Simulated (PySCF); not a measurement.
# GeSiH5OF (SMILES [F][GeH2][O][SiH3]) at 6 levels

Wanted: a comparison of 6 runs (B2PLYP/cc-pVDZ, BLYP/cc-pVDZ, CAM-B3LYP/cc-pVDZ, M06-L/cc-pVDZ, TPSS/cc-pVDZ, r2SCAN/cc-pVDZ) of GeSiH5OF. The job is set up through a Python script.

The calculation is run with PySCF 2.14.0.

## 1. The system as given

GeSiH5OF: 9 atoms, total charge 0, spin state singlet. SMILES: `[F][GeH2][O][SiH3]`. Geometry: relaxed at PBE0-D4/def2-TZVP. This is one conformer, not always the lowest.

Bond lengths: F1–Ge2 1.735 Å, Ge2–O3 1.752 Å, O3–Si4 1.642 Å, Ge2–H5 1.527 Å, Ge2–H6 1.532 Å, Si4–H7 1.484 Å, Si4–H8 1.489 Å, Si4–H9 1.484 Å. Some angles: F1–Ge2–O3 106.4°, Ge2–O3–Si4 135.5°, F1–Ge2–H5 107.6°, F1–Ge2–H6 106.3°, O3–Ge2–H5 107.7°, O3–Ge2–H6 110.5°, O3–Si4–H7 110.6°, O3–Si4–H8 110.4°, O3–Si4–H9 107.8°, H5–Ge2–H6 117.7°.

## 2. A single-point energy at B2PLYP/cc-pVDZ (run 1)

run.py

```python
# [F][GeH2][O][SiH3]
from pyscf import gto, dft, mp

mol = gto.M(
    atom='''
F     -0.606413     4.155697    -1.514427
Ge    -1.369862     1.099443    -2.425275
O      0.685782    -0.907446    -0.779512
Si     1.417673    -1.365705     2.201720
H     -0.773654     0.850755    -5.237943
H     -4.104863     0.660270    -1.584535
H      3.517536     0.326356     2.973673
H     -0.811637    -0.868140     3.845404
H      2.212491    -4.038723     2.488958
''',
    unit='bohr',
    basis='cc-pvdz',
    verbose=3,
    charge=0,
    max_memory=1860,
)

ks = dft.RKS(mol)
ks.xc = '0.53*HF + 0.47*B88, 0.73*LYP'
ks.conv_tol = 1e-10
ks.grids.level = 5
ks.kernel()
if not ks.converged:
    ks = ks.newton().run(ks.mo_coeff, ks.mo_occ)

pt = mp.MP2(ks, frozen=16).run()
etot = ks.e_tot + 0.27 * pt.e_corr
print('PT2 part  %.8f' % (0.27 * pt.e_corr))
print('E = %.10f Eh' % etot)
```

Launch:

```console
$ OMP_NUM_THREADS=1 python run.py
```

What it wrote:

```text
converged SCF energy = -2543.74155578903
E(RMP2) = -2544.46226692572  E_corr = -0.720711136685327
E(SCS-RMP2) = -2544.45468650798  E_corr = -0.713130718951406
PT2 part  -0.19459201
E = -2543.9361477959 Eh
```

Wall time 28 s (1 thread of Arm Neoverse V2, shared host); peak memory 0.52 GiB.

## 3. A single-point energy at BLYP/cc-pVDZ (run 2)

input.py

```python
# [F][GeH2][O][SiH3]
from pyscf import gto, dft

system = gto.Mole()
system.atom = '''
F     -0.606413     4.155697    -1.514427
Ge    -1.369862     1.099443    -2.425275
O      0.685782    -0.907446    -0.779512
Si     1.417673    -1.365705     2.201720
H     -0.773654     0.850755    -5.237943
H     -4.104863     0.660270    -1.584535
H      3.517536     0.326356     2.973673
H     -0.811637    -0.868140     3.845404
H      2.212491    -4.038723     2.488958
'''
system.basis = 'cc-pvdz'
system.max_memory = 1860
system.verbose = 3
system.unit = 'bohr'
system.build()

myscf = dft.RKS(system, xc='blyp')
myscf.conv_tol = 1e-10
myscf.grids.level = 5
myscf.kernel()
if not myscf.converged:
    myscf = myscf.newton().run(myscf.mo_coeff, myscf.mo_occ)

energy = myscf.e_tot
print('E = %.10f Eh' % energy)
```

Launch:

```console
$ OMP_NUM_THREADS=1 python input.py
```

What it wrote:

```text
converged SCF energy = -2544.62411540348
E = -2544.6241154035 Eh
```

It took 28 s on 1 thread of Arm Neoverse V2, shared host; peak memory 0.52 GiB.

Runs 3 to 5 aren't shown in full; the table further down has their settings and results.

## 4. The energy at r2SCAN/cc-pVDZ (run 6)

run.py

```python
from pyscf import gto, dft

system = gto.M(
    atom='''
F     -0.606413     4.155697    -1.514427
Ge    -1.369862     1.099443    -2.425275
O      0.685782    -0.907446    -0.779512
Si     1.417673    -1.365705     2.201720
H     -0.773654     0.850755    -5.237943
H     -4.104863     0.660270    -1.584535
H      3.517536     0.326356     2.973673
H     -0.811637    -0.868140     3.845404
H      2.212491    -4.038723     2.488958
''',
    spin=0,
    verbose=3,
    basis='cc-pvdz',
    max_memory=1860,
    unit='bohr',
)

mf = dft.RKS(system, xc='r2scan')
mf.conv_tol = 1e-10
mf.grids.level = 5
mf.kernel()
if not mf.converged:
    mf = mf.newton().run(mf.mo_coeff, mf.mo_occ)

e_final = mf.e_tot
print('E = %.10f Eh' % e_final)
```

Launch:

```console
$ OMP_NUM_THREADS=1 python run.py
```

What it wrote:

```text
converged SCF energy = -2544.49520534623
E = -2544.4952053462 Eh
```

Wall time 49 s (1 thread of Arm Neoverse V2, shared host); peak memory 0.53 GiB.

## 5. Overview of the runs

| run | level | frozen core orbitals | energy (Eh) | dipole moment (D) | HOMO energy (eV) | LUMO energy (eV) | wall time |
| --- | --- | --- | --- | --- | --- | --- | --- |
| 1 | B2PLYP/cc-pVDZ | 16 | -2543.936148 | 1.91 | -10.08 | 1.54 | 28 s |
| 2 | BLYP/cc-pVDZ | – | -2544.624115 | 1.60 | -7.07 | -0.54 | 28 s |
| 3 | CAM-B3LYP/cc-pVDZ | – | -2544.689374 | 1.79 | -10.08 | 1.34 | 44 s |
| 4 | M06-L/cc-pVDZ | – | -2544.540856 | 1.78 | -7.51 | -0.06 | 54 s |
| 5 | TPSS/cc-pVDZ | – | -2544.636509 | 1.62 | -7.42 | -0.50 | 53 s |
| 6 | r2SCAN/cc-pVDZ | – | -2544.495205 | 1.74 | -7.60 | -0.34 | 49 s |

## 6. Results

```
            quantity           value
 run 6: total energy  -2544.49521 Eh
run 6: dipole moment          1.74 D
  run 6: HOMO energy        -7.60 eV
  run 6: LUMO energy        -0.34 eV
run 6: HOMO–LUMO gap         7.26 eV
```

In words: The dipole moment (its size) runs from 1.60 D (BLYP/cc-pVDZ) to 1.91 D (B2PLYP/cc-pVDZ). A double hybrid's value is that of its SCF part. The HOMO–LUMO gap runs from 6.53 eV (BLYP/cc-pVDZ) to 11.62 eV (B2PLYP/cc-pVDZ). Totals of different functionals can't be ranked against each other. All runs together took 4.3 min, the longest 54 s.
